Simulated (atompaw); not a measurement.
**Pseudopotential generation for promethium: PAW (atompaw), PBE**

Task: generate the file, and judge it by its logarithmic derivatives, its ghosts and its cutoff.

The numbers are computed with atompaw 4.2.0.5 (PBE, scalar-relativistic, spin-unpolarised reference atom).

### 1 Starting point

The settings as typed:

| Item | Value |
| --- | --- |
| element | promethium (Pm, Z = 61) |
| type | PAW |
| frozen core | [Kr] 4d10 5s2 |
| valence charge | 13 |
| reference configuration | 4f5 5p6 5d0 6s2 6p0 |
| partial waves | 6s (bound): rc 3.00 bohr; 6s channel at 1.7 Ry: rc 3.00 bohr; 5p (bound): rc 2.55 bohr; 6p (bound, empty): rc 3.00 bohr; 5d (bound, empty): rc 3.00 bohr; 5d channel at 2.65 Ry: rc 3.00 bohr; 4f (bound): rc 1.50 bohr; 4f channel at 1.4 Ry: rc 1.50 bohr |
| local potential | bessel scheme, radius 2.70 bohr |
| core correction | smooth core density matched at 2.95 bohr |
| augmentation charge | sinc compensation charge, radius 2.80 bohr; PAW radius 3.00 bohr; waves and projectors: custom rrkj gramschmidtortho |

The outer shells as boxes (Hund's rule for the drawing; the calculation is spin-unpolarised):

```
[Kr] core
4d [↑↓][↑↓][↑↓][↑↓][↑↓]
5s [↑↓]
4f [↑ ][↑ ][↑ ][↑ ][↑ ][  ][  ]
5p [↑↓][↑↓][↑↓]
5d [  ][  ][  ][  ][  ]
6s [↑↓]
6p [  ][  ][  ]
```

An earlier all-electron run gives the scale for the radii.

All-electron outer shells of the reference configuration (PBE, scalar-relativistic, ld1.x):

```tsv
shell	level (eV)	outermost node (bohr)	outermost maximum (bohr)
4d	-122.76	0.29	0.60
5s	-41.87	0.70	1.29
5p	-22.67	0.75	1.46
6s	-3.54	1.74	3.72
4f	-2.15	–	0.64
5d	-1.80	0.86	2.20
6p	-1.22	2.10	5.02
```

### 2 Generation

Contents of Pm.input:

```
Pm 61
GGA-PBE scalarrelativistic loggrid 2001 logderivrange -4 5 226
6 6 5 4 0 0
6 1 0
5 2 0
4 3 5
0 0 0
c
c
c
c
c
v
c
c
c
v
v
c
c
v
v
3
3.00 2.80 2.70 2.95
y
1.7
n
n
y
2.65
n
y
1.4
n
custom rrkj gramschmidtortho sinc
bessel
3.00
3.00
2.55
3.00
3.00
3.00
1.50
1.50
PWSCFOUT
UPFDX 0.0125d0 UPFXMIN -7.d0 UPFZMESH 61.d0
END
```

Started as:

```sh
$ atompaw < Pm.input > Pm.log
```

Output in the file Pm (summary file):

```text
 Completed calculations for Pm (AE)

 Exchange-correlation type: GGA, Perdew-Burke-Ernzerhof

 Radial integration grid is logarithmic 
 r0 =   1.1058793E-04 h =   6.7458638E-03   n =      2001 rmax =   8.0000000E+01

 Scalar relativistic calculation

 AEatom converged in  57 iterations
   nz     =  61.00
   delta  =       1.641289256179E-15

 All Electron Orbital energies:         
  n  l      occupancy      energy
  1  0      2.0000000E+00 -3.3092408E+03
  2  0      2.0000000E+00 -5.3803790E+02
  3  0      2.0000000E+00 -1.1732819E+02
  4  0      2.0000000E+00 -2.3328206E+01
  5  0      2.0000000E+00 -3.0776446E+00
  6  0      2.0000000E+00 -2.6037680E-01
  2  1      6.0000000E+00 -4.8045542E+02
  3  1      6.0000000E+00 -9.9250283E+01
  4  1      6.0000000E+00 -1.7397065E+01
  5  1      6.0000000E+00 -1.6664010E+00
  6  1      0.0000000E+00 -8.9681363E-02
  3  2      1.0000000E+01 -7.4484697E+01
  4  2      1.0000000E+01 -9.0226417E+00
  5  2      0.0000000E+00 -1.3255915E-01
  4  3      5.0000000E+00 -1.5829904E-01

 Total energy
   Total                    :   -20041.13176808428398

 ---
 Completed calculations for Pm (SC)

 Exchange-correlation type: GGA, Perdew-Burke-Ernzerhof

 Radial integration grid is logarithmic 
 r0 =   1.1058793E-04 h =   6.7458638E-03   n =      2001 rmax =   8.0000000E+01

 Scalar relativistic calculation

 SCatom converged in   5 iterations
   nz     =  61.00
   delta  =       6.116143713603E-15

 Valence Electron Orbital energies:         
  n  l      occupancy      energy
   6  0      2.0000000E+00 -2.6037680E-01
   5  1      6.0000000E+00 -1.6664010E+00
   6  1      0.0000000E+00 -8.9681368E-02
   5  2      0.0000000E+00 -1.3255915E-01
   4  3      5.0000000E+00 -1.5829904E-01

 Total energy
   Total                    :   -20041.13176809906145
   Valence                  :     -534.27185199558960

 PAW parameters: 
       lmax =            3
         rc =    3.0147036244253580     
        irc =         1515
   rc_shape =    2.8180363904734564     
    rc_vloc =    2.7062489457014269     
    rc_core =    2.9543042762731537     
   Vloc: truncated form - Vps(r)=A.sin(qr)/r for r<rc
   Projector type: RRKJ pseudization + Gram-Schmidt ortho.
   Sinc^2 compensation charge shape zeroed at   2.8180E+00

 Number of basis functions     8
 No.   n  nodes  l      Energy         Cp coeff         Occ
  1    6    5    0   -0.2603768E+00  0.1000000E+01  0.2000000E+01
  2  999    6    0    0.1700000E+01  0.9184461E-01  0.0000000E+00
  3    5    3    1   -0.1666401E+01  0.1000000E+01  0.6000000E+01
  4    6    4    1   -0.8968137E-01  0.4563715E+00  0.0000000E+00
  5    5    2    2   -0.1325591E+00  0.1000000E+01  0.0000000E+00
  6  999    3    2    0.2650000E+01 -0.5735215E+01  0.0000000E+00
  7    4    0    3   -0.1582990E+00  0.1000000E+01  0.5000000E+01
  8  999    1    3    0.1400000E+01  0.4482053E+00  0.0000000E+00

 Eigenvalues of overlap operator (in the basis of projectors):
    1        1.57296201E-01
    2        2.43584512E-01
    3        2.14783769E+00
    4        4.79966989E+00
    5        1.00613715E+01
    6        1.20602537E+01
    7        1.53665624E+01
    8        6.10522130E+01

 Orbital leakage outside PAW augmentation regions
   orb  is_core?  %out_of_sphere
   1 0    T           0.00
   2 0    T           0.00
   3 0    T           0.00
   4 0    T           0.00
   5 0    T           0.60
   6 0    F          82.57
   2 1    T           0.00
   3 1    T           0.00
   4 1    T           0.00
   5 1    F           3.17
   6 1    F          95.32
   3 2    T           0.00
   4 2    T           0.00
   5 2    F          48.64
   4 3    F           2.19

 Summary of PAW energies
   Total valence energy     :   -534.27185071820372
   Smooth energy            :     41.58178507423256
   One center               :   -575.85363579243631
   Smooth kinetic           :     37.40146944973820
   Vloc energy              :      9.12247767417899
   Smooth exch-corr         :     -8.57705955929645
   One-center xc            :   -448.66860880944677
```

Wall time 17 s (1 thread of Intel Xeon 6975P-C, shared host).

Partial waves on a coarse radial grid (AE all-electron, PS pseudo):

```csv
r (bohr),5d AE,5d PS
0.115,0.1348,0.0004
0.231,0.0750,0.0028
0.346,-0.1105,0.0092
0.462,-0.2196,0.0214
0.577,-0.2211,0.0401
0.692,-0.1517,0.0660
0.808,-0.0481,0.0996
0.923,0.0625,0.1394
1.038,0.1673,0.1847
1.154,0.2609,0.2343
1.269,0.3395,0.2855
1.385,0.4042,0.3369
1.500,0.4549,0.3858
1.615,0.4937,0.4307
1.731,0.5225,0.4703
1.846,0.5424,0.5027
1.962,0.5552,0.5280
2.077,0.5621,0.5455
2.192,0.5643,0.5558
2.308,0.5628,0.5598
2.423,0.5585,0.5584
2.538,0.5520,0.5529
2.654,0.5437,0.5446
2.769,0.5342,0.5346
2.885,0.5237,0.5238
3.000,0.5126,0.5126
```

### 3 Scattering by logarithmic derivatives

Taken from the files of the generation run. The phase is arctan(r·u′/u) with u = r·R, unwrapped, with energies in Ry. A pole is an energy at which the radial function vanishes at the test radius. The pseudo phase is shifted by a multiple of π to meet the all-electron one at the reference energy. Levels narrower than the energy grid can be missing from the poles. The last column is the largest difference on the grid between −1 and +1 Ry.

| channel | radius (bohr) | reference (Ry) | poles AE | poles PS | window around the reference with phases within 0.05 rad (Ry) | largest difference near zero (rad) |
| --- | --- | --- | --- | --- | --- | --- |
| s | 3.02 | -0.26 | -3.02, 2.55 | -0.66, 2.54 | -0.6 to 4.1 | 3.127 |
| p | 3.02 | -0.09 | -1.49, 3.78 | -1.49, 3.22 | below 1.0 | 0.022 |
| d | 3.02 | -0.13 | 0.67 | 0.68 | the whole range | 0.003 |
| f | 3.02 | -0.16 | -0.11, 3.31 | -0.11, 3.37 | below 4.7 | 0.001 |

Phases (rad) along the scan:

```csv
E (Ry),s AE,s PS,p AE,p PS
-4.00,1.367,1.395,1.384,1.383
-3.52,1.320,1.382,1.366,1.365
-3.04,-1.523,1.365,1.339,1.338
-2.56,-1.759,1.343,1.289,1.288
-2.08,-1.808,1.312,1.121,1.119
-1.60,-1.861,1.266,-1.440,-1.440
-1.12,-1.940,1.189,-1.726,-1.726
-0.64,-2.092,-2.009,-1.819,-1.819
-0.16,-2.502,-2.502,-1.919,-1.919
0.32,-3.620,-3.617,-2.099,-2.100
0.80,-4.297,-4.297,-2.589,-2.611
1.28,-4.517,-4.517,-3.740,-3.812
1.76,-4.619,-4.619,-4.313,-4.362
2.24,-4.682,-4.682,-4.508,-4.549
2.72,-4.728,-4.729,-4.603,-4.645
3.20,-4.767,-4.773,-4.662,-4.710
3.68,-4.807,-4.823,-4.704,-4.766
4.16,-4.853,-4.904,-4.740,-4.827
4.64,-4.917,-5.144,-4.773,-4.912
```

### 4 Plane-wave convergence, by spherical Bessel functions

A separate test, outside the generator: the pseudo-atom's Hamiltonian at the reference potential is diagonalised in spherical Bessel functions j_l(qr) that vanish at 20 bohr, with q² up to the cutoff.

All-electron valence levels (Ry): 6s -0.2604, 5p -1.6664, 6p -0.0897, 5d -0.1326, 4f -0.1583. The lowest levels of each channel (Ry) by cutoff; the last column sums, over occupied levels, occupation times the distance from the level at 400 Ry. A positive value at high cutoff is not a bound level.

```csv
cutoff (Ry),s #1,s #2,p #1,p #2,d #1,f #1,Σ f·Δε (mRy)
8,-0.6475,-0.2603,-1.6551,-0.0710,-0.1275,0.0900,1309.6
15,-0.6549,-0.2604,-1.6660,-0.0893,-0.1325,0.0900,1243.5
21,-0.6556,-0.2604,-1.6663,-0.0895,-0.1326,0.0898,1240.9
35,-0.6560,-0.2604,-1.6664,-0.0896,-0.1326,-0.0497,542.9
50,-0.6561,-0.2604,-1.6664,-0.0896,-0.1326,-0.1479,52.0
60,-0.6561,-0.2604,-1.6664,-0.0896,-0.1326,-0.1566,8.5
70,-0.6561,-0.2604,-1.6664,-0.0896,-0.1326,-0.1571,5.8
90,-0.6562,-0.2604,-1.6664,-0.0896,-0.1326,-0.1580,1.6
100,-0.6562,-0.2604,-1.6664,-0.0896,-0.1326,-0.1581,0.7
120,-0.6562,-0.2604,-1.6664,-0.0896,-0.1326,-0.1582,0.5
400,-0.6562,-0.2604,-1.6664,-0.0896,-0.1326,-0.1583,0.0
```

The sum stays within 10 mRy from 60 Ry and within 1 mRy from 100 Ry. The sum leaves out empty levels, which can need more. Ghost test: ghost state, bound below the all-electron valence or empty levels of the same l: s at -8.9 eV.

### 5 What came out

| quantity | value |
| --- | --- |
| cutoffs for 10 and 1 mRy, occupied levels | 60 Ry and 100 Ry |
| bound ghosts | s at -8.93 eV |
| largest phase difference near zero energy, channels read | 3.127 rad |
| lowest eigenvalue of the overlap (Bessel basis) | 0.088 (p) |
| share of valence orbitals outside the PAW sphere | 6s 83 %, 5p 3 %, 6p 95 %, 5d 49 %, 4f 2 % |
| UPF file | written |

**Reading.** It has a bound ghost (s), a state that the atom doesn't have, and that rules the file out. By its cutoff, 60 Ry for the looser tolerance, it is of middling hardness. The slowest occupied level is 4f: taken alone it needs 80 Ry to come within 1 mRy, against 12 Ry for 5p. Near zero energy the largest phase difference among the channels read is 3.13 rad, in the s channel. A step near π is an extra or missing state, not a misfit of shape. The pseudo curves have a pole with no partner nearby in the atom's: s at -0.66 Ry. All of this concerns the isolated atom, not yet a solid.
